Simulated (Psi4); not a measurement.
# CCSD/def2-SVPD run of SiH2SF2 (SMILES F[SiH](F)S), part 2 of 2

Psi4 1.11. Earlier steps stand in the parts before.

## (3) The distorted shape

Contents of input.in:

```
memory 1.6 GB

molecule system {
  0 1
  F     -0.099558    -2.056192     0.609183
  Si     0.703842    -0.861392    -0.053317
  F      0.782042    -1.215692    -1.596117
  S     -0.555100     1.532600     0.355800
  H      2.059642    -0.801892     0.511383
  H     -1.686500     1.128700    -0.250700
  symmetry c1
}

set {
  basis def2-SVPD
  puream true
  e_convergence 1e-09
  d_convergence 1e-08
  scf_type pk
  num_frozen_docc 12
}

E = energy('ccsd')
```

Command:

```console
$ psi4 -n 1 input.in input.out
```

input.out:

```text
Psi4 1.11 release

   => Loading Basis Set <=

    Name: DEF2-SVPD
    Role: ORBITAL
    Keyword: BASIS

         ---------------------------------------------------------
                                   SCF
                              RHF Reference
                        1 Threads,   1525 MiB Core
         ---------------------------------------------------------

  ==> Geometry <==

    Molecular point group: c1
    Full point group: C1

    Geometry (in Angstrom), charge = 0, multiplicity = 1:

       Center              X                  Y                   Z               Mass
    ------------   -----------------  -----------------  -----------------  -----------------
         F           -0.252475015735    -1.686750490739     0.695250475907    18.998403162730
         SI           0.550924984265    -0.491950490739     0.032750475907    27.976926534650
         F            0.629124984265    -0.846250490739    -1.510049524093    18.998403162730
         S           -0.708017015735     1.902041509261     0.441867475907    31.972071174400
         H            1.906724984265    -0.432450490739     0.597450475907     1.007825032230
         H           -1.839417015735     1.498141509261    -0.164632524093     1.007825032230

  Running in c1 symmetry.

  Rotational constants: A =      0.23132  B =      0.07274  C =      0.06032 [cm^-1]
  Rotational constants: A =   6934.68894  B =   2180.77598  C =   1808.48526 [MHz]
  Nuclear repulsion =  209.168879729927312

  Charge       = 0
  Multiplicity = 1
  Electrons    = 50
  Nalpha       = 25
  Nbeta        = 25

  ==> Algorithm <==

  SCF Algorithm Type is PK.
  DIIS enabled.
  MOM disabled.
  Fractional occupation disabled.
  Guess Type is SAD.
  Energy threshold   = 1.00e-09
  Density threshold  = 1.00e-08
  Integral threshold = 1.00e-12

  ==> Primary Basis <==

  Basis Set: DEF2-SVPD
    Blend: DEF2-SVPD
    Number of shells: 47
    Number of basis functions: 113
    Number of Cartesian functions: 121
    Spherical Harmonics?: true
    Max angular momentum: 2

  ==> Integral Setup <==

  Using in-core PK algorithm.
   Calculation information:
      Number of atoms:                   6
      Number of AO shells:              47
      Number of primitives:             83
      Number of atomic orbitals:       121
      Number of basis functions:       113

      Integral cutoff                 1.00e-12
      Number of threads:                 1

  Performing in-core PK
  Using 41492922 doubles for integral storage.
  We computed 582816 shell quartets total.
  Whereas there are 636756 unique shell quartets.

  ==> DiskJK: Disk-Based J/K Matrices <==

    J tasked:                  Yes
    K tasked:                  Yes
    wK tasked:                  No
    Memory [MiB]:             1144
    Schwarz Cutoff:          1E-12

  Minimum eigenvalue in the overlap matrix is 5.1404535886E-04.
  Reciprocal condition number of the overlap matrix is 7.4043736170E-05.
    Using symmetric orthogonalization.

  ==> Pre-Iterations <==

  SCF Guess: Superposition of Atomic Densities via on-the-fly atomic UHF (no occupation information).

   -------------------------
    Irrep   Nso     Nmo
   -------------------------
     A        113     113
   -------------------------
    Total     113     113
   -------------------------

  ==> Iterations <==

                        Total Energy        Delta E     RMS |[F,P]|

   @RHF iter SAD:  -885.18164521119547   -8.85182e+02   0.00000e+00
   @RHF iter   1:  -886.13368817486742   -9.52043e-01   4.13239e-03 ADIIS/DIIS
   @RHF iter   2:  -886.21125291560907   -7.75647e-02   2.53110e-03 ADIIS/DIIS
   @RHF iter   3:  -886.24213639654317   -3.08835e-02   2.68009e-04 ADIIS/DIIS
   @RHF iter   4:  -886.24305678212829   -9.20386e-04   9.35860e-05 DIIS
   @RHF iter   5:  -886.24319844836691   -1.41666e-04   3.13926e-05 DIIS
   @RHF iter   6:  -886.24322321985187   -2.47715e-05   7.84713e-06 DIIS
   @RHF iter   7:  -886.24322525131367   -2.03146e-06   2.52941e-06 DIIS
   @RHF iter   8:  -886.24322543655603   -1.85242e-07   6.54788e-07 DIIS
   @RHF iter   9:  -886.24322544976644   -1.32104e-08   1.79107e-07 DIIS
   @RHF iter  10:  -886.24322545066673   -9.00286e-10   4.32265e-08 DIIS
   @RHF iter  11:  -886.24322545072152   -5.47971e-11   9.58827e-09 DIIS
  Energy and wave function converged.

  ==> Post-Iterations <==

    Orbital Energies [Eh]
    ---------------------

    Doubly Occupied:

       1A    -91.947601     2A    -68.935234     3A    -26.336581
       4A    -26.336559     5A     -8.974416     6A     -6.661871
       7A     -6.661080     8A     -6.659008     9A     -6.283330
      10A     -4.396396    11A     -4.395024    12A     -4.393664
      13A     -1.625758    14A     -1.603592    15A     -0.936532
      16A     -0.831136    17A     -0.756855    18A     -0.739838
      19A     -0.727335    20A     -0.699546    21A     -0.683271
      22A     -0.604612    23A     -0.531007    24A     -0.413850
      25A     -0.377690

    Virtual:

      26A      0.037831    27A      0.083516    28A      0.100679
      29A      0.102065    30A      0.110200    31A      0.125647
      32A      0.142004    33A      0.163171    34A      0.176398
      35A      0.182852    36A      0.190569    37A      0.212194
      38A      0.236909    39A      0.250098    40A      0.264638
      41A      0.288685    42A      0.294030    43A      0.304777
      44A      0.311762    45A      0.333651    46A      0.337713
      47A      0.362120    48A      0.374065    49A      0.381804
      50A      0.392140    51A      0.399597    52A      0.407460
      53A      0.441495    54A      0.452473    55A      0.487052
      56A      0.491501    57A      0.496228    58A      0.518139
      59A      0.521923    60A      0.576454    61A      0.668736
      62A      0.684926    63A      0.699922    64A      0.745480
      65A      0.748050    66A      0.769393    67A      0.821321
      68A      0.826054    69A      0.836473    70A      0.860039
      71A      0.899130    72A      0.907528    73A      0.932250
      74A      0.961166    75A      1.025290    76A      1.042153
      77A      1.050628    78A      1.063369    79A      1.105199
      80A      1.112465    81A      1.137764    82A      1.156028
      83A      1.184330    84A      1.190188    85A      1.212973
      86A      1.247037    87A      1.299383    88A      1.420415
      89A      1.479049    90A      1.713984    91A      1.775990
      92A      1.812650    93A      1.859473    94A      1.957396
      95A      1.986525    96A      2.032148    97A      2.044911
      98A      2.048092    99A      2.074574   100A      2.338837
     101A      2.456224   102A      2.480643   103A      2.544305
     104A      3.686523   105A      3.695468   106A      3.698159
     107A      3.707464   108A      3.709806   109A      3.725587
     110A      3.734255   111A      3.744571   112A      3.902459
     113A      4.014314

    Final Occupation by Irrep:
              A
    DOCC [    25 ]
    NA   [    25 ]
    NB   [    25 ]

  @RHF Final Energy:  -886.24322545072152

   => Energetics <=

    Nuclear Repulsion Energy =            209.1688797299273119
    One-Electron Energy =               -1645.8006424180771319
    Two-Electron Energy =                 550.3885372374282952
    Total Energy =                       -886.2432254507215248

Computation Completed

Properties will be evaluated at   0.000000,   0.000000,   0.000000 [a0]

Properties computed using the SCF density matrix

 Multipole Moments:

 ------------------------------------------------------------------------------------
     Multipole            Electronic (a.u.)      Nuclear  (a.u.)        Total (a.u.)
 ------------------------------------------------------------------------------------

 L = 1.  Multiply by 2.5417464519 to convert [e a0] to [Debye]
 Dipole X            :          0.7427512           -0.2988881            0.4438630
 Dipole Y            :         -3.7235092            3.4280378           -0.2954714
 Dipole Z            :         -1.1220222            1.1867722            0.0647500
 Magnitude           :                                                    0.5371316

 ------------------------------------------------------------------------------------

	total time  =          4 seconds =       0.07 minutes
 MINTS: Wrapper to libmints.

   Calculation information:
      Number of threads:                 1
      Number of atoms:                   6
      Number of AO shells:              47
      Number of SO shells:              47
      Number of primitives:             83
      Number of atomic orbitals:       121
      Number of basis functions:       113

      Number of irreps:                  1
      Integral cutoff                 1.00e-12
      Number of functions per irrep: [ 113 ]

 OEINTS: Overlap, kinetic, potential, dipole, and quadrupole integrals
         stored in file 35.

      Computing two-electron integrals...done
      Computed 19097798 non-zero two-electron integrals.
        Stored in file 33.

	Wfn Parameters:
	--------------------
	Wavefunction         = CCSD
	Number of irreps     = 1
	Number of MOs        = 113
	Number of active MOs = 101
	AO-Basis             = NONE
	Semicanonical        = false
	Reference            = RHF
	Print Level          = 1

	IRREP	# MOs	# FZDC	# DOCC	# SOCC	# VIRT	# FZVR
	-----	-----	------	------	------	------	------
	 A	   113	    12	    13	    0	    88	    0
	Transforming integrals...
	IWL integrals will be deleted.
	(OO|OO)...
	Presorting SO-basis two-electron integrals.
	Sorting File: SO Ints (nn|nn) nbuckets = 1
	Constructing frozen core operators
	Starting first half-transformation.
	Sorting half-transformed integrals.
	First half integral transformation complete.
	Starting second half-transformation.
	Two-electron integral transformation complete.
	(OO|OV)...
	Starting second half-transformation.
	Two-electron integral transformation complete.
	(OO|VV)...
	Starting second half-transformation.
	Two-electron integral transformation complete.
	(OV|OO)...
	Starting first half-transformation.
	Sorting half-transformed integrals.
	First half integral transformation complete.
	Starting second half-transformation.
	Two-electron integral transformation complete.
	(OV|OV)...
	Starting second half-transformation.
	Two-electron integral transformation complete.
	(OV|VV)...
	Starting second half-transformation.
	Two-electron integral transformation complete.
	(VV|OO)...
	Starting first half-transformation.
	Sorting half-transformed integrals.
	First half integral transformation complete.
	Starting second half-transformation.
	Two-electron integral transformation complete.
	(VV|OV)...
	Starting second half-transformation.
	Two-electron integral transformation complete.
	(VV|VV)...
	Starting second half-transformation.
	Two-electron integral transformation complete.
	Frozen core energy     =   -976.20238013181449

	Size of irrep 0 of <ab|cd> integrals:     59.970 (MW) /    479.756 (MB)
	Total:                                    59.970 (MW) /    479.756 (MB)

	Size of irrep 0 of <ia|bc> integrals:      8.859 (MW) /     70.873 (MB)
	Total:                                     8.859 (MW) /     70.873 (MB)

	Size of irrep 0 of tijab amplitudes:       1.309 (MW) /     10.470 (MB)
	Total:                                     1.309 (MW) /     10.470 (MB)

	Nuclear Rep. energy          =    209.16887972992731
	SCF energy                   =   -886.24322545072152
	One-electron energy          =   -217.35740861046179
	Two-electron energy          =     98.14768356163040
	Reference energy             =   -886.24322545071857

	total time  =         12 seconds =       0.20 minutes
            **************************
            *                        *
            *        CCENERGY        *
            *                        *
            **************************

    Nuclear Rep. energy (wfn)     =  209.168879729927312
    SCF energy          (wfn)     = -886.243225450721525
    Reference energy    (file100) = -886.243225450718569

    Input parameters:
    -----------------
    Wave function   =     CCSD
    Reference wfn   =     RHF
    Brueckner       =     No
    Memory (Mbytes) =     1600.0
    Maxiter         =     50
    R_Convergence   =     1.0e-07
    E_Convergence   =     1.0e-09
    Restart         =     Yes
    DIIS            =     Yes
    AO Basis        =     NONE
    ABCD            =     NEW
    Cache Level     =     2
    Cache Type      =     LOW
    Print Level     =     1
    Num. of threads =     1
    # Amps to Print =     10
    Print MP2 Amps? =     No
    Analyze T2 Amps =     No
    Print Pair Ener =     No
    Local CC        =     No
    SCS-MP2         =     False
    SCSN-MP2        =     False
    SCS-CCSD        =     False

MP2 correlation energy -0.6330078726613925
                Solving CC Amplitude Equations
                ------------------------------
  Iter             Energy              RMS        T1Diag      D1Diag    New D1Diag    D2Diag
  ----     ---------------------    ---------   ----------  ----------  ----------   --------
     0        -0.633007872661392    0.000e+00    0.000000    0.000000    0.000000    0.155576
     1        -0.642338718358346    8.516e-02    0.012207    0.031896    0.031896    0.173382
     2        -0.658486882961021    3.071e-02    0.011924    0.029917    0.029917    0.184389
     3        -0.662920998648172    1.413e-02    0.014221    0.036788    0.036788    0.192117
     4        -0.662772312150714    3.225e-03    0.014567    0.037765    0.037765    0.193726
     5        -0.662728167929732    1.348e-03    0.014676    0.038306    0.038306    0.194446
     6        -0.662744232289388    4.844e-04    0.014716    0.038495    0.038495    0.194678
     7        -0.662738510221099    1.757e-04    0.014721    0.038546    0.038546    0.194716
     8        -0.662737031159456    6.606e-05    0.014721    0.038559    0.038559    0.194720
     9        -0.662739419905735    2.498e-05    0.014721    0.038564    0.038564    0.194721
    10        -0.662738728487658    9.564e-06    0.014721    0.038565    0.038565    0.194721
    11        -0.662738763244100    3.469e-06    0.014721    0.038565    0.038565    0.194721
    12        -0.662738640305724    1.367e-06    0.014721    0.038565    0.038565    0.194721
    13        -0.662738634482418    5.679e-07    0.014721    0.038565    0.038565    0.194721
    14        -0.662738628061316    1.959e-07    0.014721    0.038565    0.038565    0.194721
    15        -0.662738630388750    7.927e-08    0.014721    0.038565    0.038565    0.194721
    16        -0.662738631909677    3.150e-08    0.014721    0.038565    0.038565    0.194721
    17        -0.662738632299148    1.359e-08    0.014721    0.038565    0.038565    0.194721
    18        -0.662738632266108    6.053e-09    0.014721    0.038565    0.038565    0.194721

    Iterations converged.

    Largest TIA Amplitudes:
              6   0         0.0221002023
              8   3        -0.0180902144
             12   3         0.0168358633
              7  12         0.0147213944
              5   7         0.0122326585
              6   8        -0.0113033182
              5  11        -0.0105126609
             10   0         0.0102029704
             12  12         0.0102023286
              3   0         0.0101477453

    Largest TIjAb Amplitudes:
     11  11   0   0        -0.1002373970
     11  11   0   4        -0.0309809852
     11  11   4   0        -0.0309809852
     10  10  10  10        -0.0260157338
     11  11   0   5        -0.0244861783
     11  11   5   0        -0.0244861783
     11  11   0   8         0.0230857007
     11  11   8   0         0.0230857007
     11  12   0   3        -0.0205744943
     12  11   3   0        -0.0205744943

    SCF energy       (wfn)                    = -886.243225450721525
    Reference energy (file100)                = -886.243225450718569

    Opposite-spin MP2 correlation energy      =   -0.468573540668762
    Same-spin MP2 correlation energy          =   -0.164434331992630
    Singles MP2 correlation energy            =   -0.000000000000000
    MP2 correlation energy                    =   -0.633007872661392
      * MP2 total energy                      = -886.876233323380006

    Opposite-spin CCSD correlation energy     =   -0.514390910088816
    Same-spin CCSD correlation energy         =   -0.148347722177292
    Singles CCSD correlation energy           =    0.000000000000000
    CCSD correlation energy                   =   -0.662738632266108
      * CCSD total energy                     = -886.905964082984724

    Psi4 run time: 0:01:04.41
```

Wall time 66 s (1 thread of Intel Xeon Platinum 8488C (Sapphire Rapids), shared host); peak memory 1.2 GiB.

## (4) Summary of results

The summary covers parts 1 to 2.

Level: CCSD/def2-SVPD, 12 core orbitals frozen.

| quantity | value |
| --- | --- |
| first shape: total energy | -886.95951 Eh |
| first shape: HOMO energy (Hartree–Fock orbitals) | -11.25 eV |
| first shape: LUMO energy (Hartree–Fock orbitals) | 2.06 eV |
| first shape: HOMO–LUMO gap (Hartree–Fock orbitals) | 13.30 eV |
| first shape: correlation energy (12 core orbitals frozen) | -655.8 mEh |
| first shape: T1 diagnostic | 0.013 |
| distorted shape: total energy | -886.90596 Eh |
| distorted shape: HOMO energy (Hartree–Fock orbitals) | -10.28 eV |
| distorted shape: LUMO energy (Hartree–Fock orbitals) | 1.03 eV |
| distorted shape: HOMO–LUMO gap (Hartree–Fock orbitals) | 11.31 eV |
| distorted shape: correlation energy (12 core orbitals frozen) | -662.7 mEh |
| distorted shape: T1 diagnostic | 0.015 |
| energy change with the Si2–S4 bond stretched from 2.104 to 2.736 Å | 1.457 eV |

**Reading.** With the Si2–S4 bond stretched from 2.104 to 2.736 Å the energy rises by 1.46 eV (141 kJ/mol). The first shape isn't relaxed at this level, so the change isn't measured from a minimum.
